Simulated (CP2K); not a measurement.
**C3H5ClTe (SMILES ClC1CC1[TeH]) at PM6**

Aim: the vertical ionisation energy of C3H5ClTe at PM6, from 2 runs. 

Program for the calculation: CP2K 2026.2.

2 further runs of the same task are left out: 2 set aside as unsound or not needed.

### 1 The molecule

C3H5ClTe: 10 atoms, total charge 0, spin state singlet. As SMILES, `ClC1CC1[TeH]`. The shape comes from a force field and isn't a relaxed structure. This is one conformer, not always the lowest.

Bond lengths: Cl1–C2 1.784 Å, C2–C3 1.494 Å, C2–C4 1.557 Å, C3–C4 1.461 Å, C4–Te5 2.118 Å, C2–H6 1.123 Å, C3–H7 1.161 Å, C3–H8 1.108 Å, C4–H9 1.095 Å, Te5–H10 1.708 Å. Some angles: Cl1–C2–C3 111.6°, Cl1–C2–C4 115.8°, C3–C2–C4 57.2°, C2–C3–C4 63.6°, C2–C4–C3 59.3°, C2–C4–Te5 114.3°, C3–C4–Te5 117.9°, Cl1–C2–H6 123.3°, C3–C2–H6 115.7°, C4–C2–H6 115.4°.

### 2 Energy and gradient at PM6

The input, gas.inp:

```
&GLOBAL
 PROJECT gas
 RUN_TYPE ENERGY_FORCE
 PRINT_LEVEL MEDIUM
&END GLOBAL

&FORCE_EVAL
 METHOD Quickstep
 &DFT
  ! Quickstep
  &QS
   METHOD PM6
   EPS_DEFAULT 1.0E-10
   &SE
    &COULOMB
     CUTOFF [angstrom] 50
     RC_RANGE [angstrom] 0
    &END COULOMB
    &EXCHANGE
     CUTOFF [angstrom] 50
     RC_RANGE [angstrom] 0
    &END EXCHANGE
   &END SE
  &END QS
  ! isolated system
  &POISSON
   PERIODIC NONE
   POISSON_SOLVER ANALYTIC
  &END POISSON
  &SCF
   SCF_GUESS ATOMIC
   EPS_SCF 1.0E-06
   MAX_SCF 100
   ADDED_MOS 8
   &DIAGONALIZATION
    ALGORITHM STANDARD
   &END DIAGONALIZATION
   &MIXING
    METHOD DIRECT_P_MIXING
    ALPHA 0.4
   &END MIXING
  &END SCF
  ! extra output
  &PRINT
   &MOMENTS
    PERIODIC F
    REFERENCE COM
    MAX_MOMENT 1
   &END MOMENTS
   &MO ON
    ENERGIES T
    OCCUPATION_NUMBERS T
    NDIGITS 6
    &EACH
     QS_SCF 0
    &END EACH
    ADD_LAST NUMERIC
   &END MO
   &HIRSHFELD OFF
   &END HIRSHFELD
  &END PRINT
 &END DFT
 &SUBSYS
  &CELL
   ABC 13.4 14 13.3
   PERIODIC NONE
  &END CELL
  &COORD
   Cl     4.981650     5.015400     7.365000
   C      6.054450     6.434800     7.492300
   C      7.460350     6.096500     7.115400
   C      6.709350     6.909500     6.162000
   Te     7.125750     8.984600     6.087300
   H      5.939350     7.225500     8.281000
   H      8.282050     6.683100     7.688500
   H      7.705250     5.060900     6.807900
   H      6.306950     6.351400     5.310500
   H      8.418350     8.660100     5.019000
  &END COORD
 &END SUBSYS
 ! extra output
 &PRINT
  &FORCES ON
  &END FORCES
 &END PRINT
&END FORCE_EVAL
```

Started as:

```sh
$ OMP_NUM_THREADS=1 cp2k.psmp gas.inp > gas.out
```

Standard output (excerpt; [...] marks lines left out):

```text
CP2K| version string:                                       CP2K version 2026.2
[...]
 GLOBAL| Method name                                                        CP2K
[...]
 GLOBAL| Run type                                                   ENERGY_FORCE
[...]
                             - Atoms:                                         10
[...]
                             - Spherical basis functions:                     30
[...]
 Number of electrons:                                                         30
[...]
     1 P_Mix/Diag. 0.40E+00    0.0     0.73223903       -29.4210702704 -2.94E+01
[...]
    18 DIIS/Diag.  0.21E-06    0.0     0.00000065       -36.4238475547 -1.67E-11
  *** SCF run converged in    18 steps ***
  Core-core repulsion energy [eV]:                           2045.61596889737393
  Core Hamiltonian energy [eV]:                             -1531.46344151487938
  Two-electron integral energy [eV]:                        -3010.59164945286466
  Electronic energy [eV]:                                   -3036.75926624131171
  Total energy [eV]:                                         -991.14329734393789
  Atomic reference energy [eV]:                               992.20233347944736
  Heat of formation [kcal/mol]:                                24.42195539357378
[...]
 SE_DIPOLE| Moment [Debye]         -2.65643871      -0.33406964       0.78630798
 SE_DIPOLE| Derivative [a.u.]       0.00000000       0.00000000       0.00000000
 ENERGY| Total FORCE_EVAL ( QS ) energy [hartree]            -36.423847554712275
 FORCES| Atomic forces [hartree/bohr]
 FORCES|   Atom     x               y               z               |f|
 FORCES|      1  4.00544474E-03  2.29929440E-02  6.55252565E-03   2.42415894E-02
 FORCES|      2  3.40945314E-03 -2.20387237E-03  1.13184709E-04   4.06130951E-03
 FORCES|      3  5.14117990E-02 -1.04640019E-02  2.89581443E-02   5.99269766E-02
 FORCES|      4 -3.80048600E-02  1.89709382E-02 -4.55582179E-03   4.27202691E-02
 FORCES|      5 -9.72084580E-04  1.03652001E-03 -1.23958854E-02   1.24770709E-02
 FORCES|      6 -1.67246448E-02 -1.95546810E-02 -2.64730374E-03   2.58671125E-02
 FORCES|      7 -1.19131435E-02 -2.62991635E-02 -8.78902100E-03   3.01797263E-02
 FORCES|      8  5.12060567E-03  6.47850828E-03  8.39376606E-03   1.17748453E-02
 FORCES|      9 -2.26998724E-04  3.80018895E-03 -1.36458494E-02   1.41669393E-02
 FORCES|     10  3.89442905E-03  5.24261926E-03 -1.98373937E-03   6.82545648E-03
 FORCES| Sum    -3.74700271E-16  1.13797860E-15  1.24900090E-15
 FORCES| Total atomic force                                       1.73072206E-15
[...]
```

It took 0.24 s on 1 thread of Arm Neoverse V2, shared host.

### 3 The doublet cation

The input, run.inp:

```
&GLOBAL
  PROJECT_NAME run
  RUN_TYPE ENERGY_FORCE
  PRINT_LEVEL MEDIUM
&END GLOBAL

&FORCE_EVAL
  METHOD QUICKSTEP
  &DFT
    CHARGE 1
    MULTIPLICITY 2
    LSD T
    &QS
      METHOD PM6
      EPS_DEFAULT 1.0E-10
      &SE
        &COULOMB
          CUTOFF [angstrom] 50
          RC_RANGE [angstrom] 0
        &END COULOMB
        &EXCHANGE
          CUTOFF [angstrom] 50
          RC_RANGE [angstrom] 0
        &END EXCHANGE
      &END SE
    &END QS
    &POISSON
      PERIODIC NONE
      POISSON_SOLVER ANALYTIC
    &END POISSON
    &SCF
      SCF_GUESS ATOMIC
      EPS_SCF 1.0E-06
      MAX_SCF 100
      ADDED_MOS 8
      &DIAGONALIZATION
        ALGORITHM STANDARD
      &END DIAGONALIZATION
      &MIXING
        METHOD DIRECT_P_MIXING
        ALPHA 0.4
      &END MIXING
    &END SCF
    &PRINT
      &MOMENTS
        PERIODIC F
        REFERENCE COM
        MAX_MOMENT 1
      &END MOMENTS
      &MO ON
        ENERGIES T
        OCCUPATION_NUMBERS T
        NDIGITS 6
        &EACH
          QS_SCF 0
        &END EACH
        ADD_LAST NUMERIC
      &END MO
      &HIRSHFELD OFF
      &END HIRSHFELD
    &END PRINT
  &END DFT
  &SUBSYS
    &CELL
      ABC 13.4 14 13.3
      PERIODIC NONE
    &END CELL
    &COORD
      Cl     4.981650     5.015400     7.365000
      C      6.054450     6.434800     7.492300
      C      7.460350     6.096500     7.115400
      C      6.709350     6.909500     6.162000
      Te     7.125750     8.984600     6.087300
      H      5.939350     7.225500     8.281000
      H      8.282050     6.683100     7.688500
      H      7.705250     5.060900     6.807900
      H      6.306950     6.351400     5.310500
      H      8.418350     8.660100     5.019000
    &END COORD
  &END SUBSYS
  &PRINT
    &FORCES ON
    &END FORCES
  &END PRINT
&END FORCE_EVAL
```

Started as:

```sh
$ OMP_NUM_THREADS=1 cp2k.psmp run.inp > run.out
```

Standard output (excerpt; [...] marks lines left out):

```text
CP2K| version string:                                       CP2K version 2026.2
[...]
 GLOBAL| Method name                                                        CP2K
[...]
 GLOBAL| Run type                                                   ENERGY_FORCE
[...]
                             - Atoms:                                         10
[...]
                             - Spherical basis functions:                     30
[...]
 Number of electrons:                                                         15
[...]
     1 P_Mix/Diag. 0.40E+00    0.0     0.36648466       -29.5147517846 -2.95E+01
[...]
    20 DIIS/Diag.  0.22E-06    0.0     0.00000091       -36.1199945158 -1.59E-11
  *** SCF run converged in    20 steps ***
  Core-core repulsion energy [eV]:                           2045.61596889737393
  Core Hamiltonian energy [eV]:                             -1486.74055761772593
  Two-electron integral energy [eV]:                        -3083.50089389199684
  Electronic energy [eV]:                                   -3028.49100456372389
  Total energy [eV]:                                         -982.87503566635030
  Atomic reference energy [eV]:                               992.20233347944736
  Heat of formation [kcal/mol]:                               215.09261440303834
[...]
 SE_DIPOLE| Moment [Debye]         -4.08967457      -2.97444353       2.21040039
 SE_DIPOLE| Derivative [a.u.]       0.00000000       0.00000000       0.00000000
 ENERGY| Total FORCE_EVAL ( QS ) energy [hartree]            -36.119994515809722
[...]
```

It took 0.26 s on 1 thread of Arm Neoverse V2, shared host.

### 4 Outcome

Level: PM6.

| quantity | value |
| --- | --- |
| singlet C3H5ClTe: total energy | -36.42385 Eh |
| singlet C3H5ClTe: dipole moment | 2.79 D |
| singlet C3H5ClTe: HOMO energy | -8.56 eV |
| singlet C3H5ClTe: LUMO energy | 0.23 eV |
| singlet C3H5ClTe: HOMO–LUMO gap | 8.79 eV |
| singlet C3H5ClTe: heat of formation at this unrelaxed shape | 24.4 kcal/mol |
| singlet C3H5ClTe: largest force on an atom | 3.082 eV/Å |
| doublet cation: total energy | -36.11999 Eh |
| doublet cation: HOMO energy (highest over α and β) | -14.13 eV |
| doublet cation: LUMO energy (lowest over α and β) | -7.97 eV |
| doublet cation: heat of formation at this unrelaxed shape | 215.1 kcal/mol |
| doublet cation: largest force on an atom | 3.143 eV/Å |
| vertical ionisation energy (to the doublet cation) | 8.268 eV |

In words: The vertical ionisation energy comes to 8.27 eV (798 kJ/mol). The largest force (singlet C3H5ClTe) is 3.08 eV/Å: the shape isn't a stationary point for this species at this level.
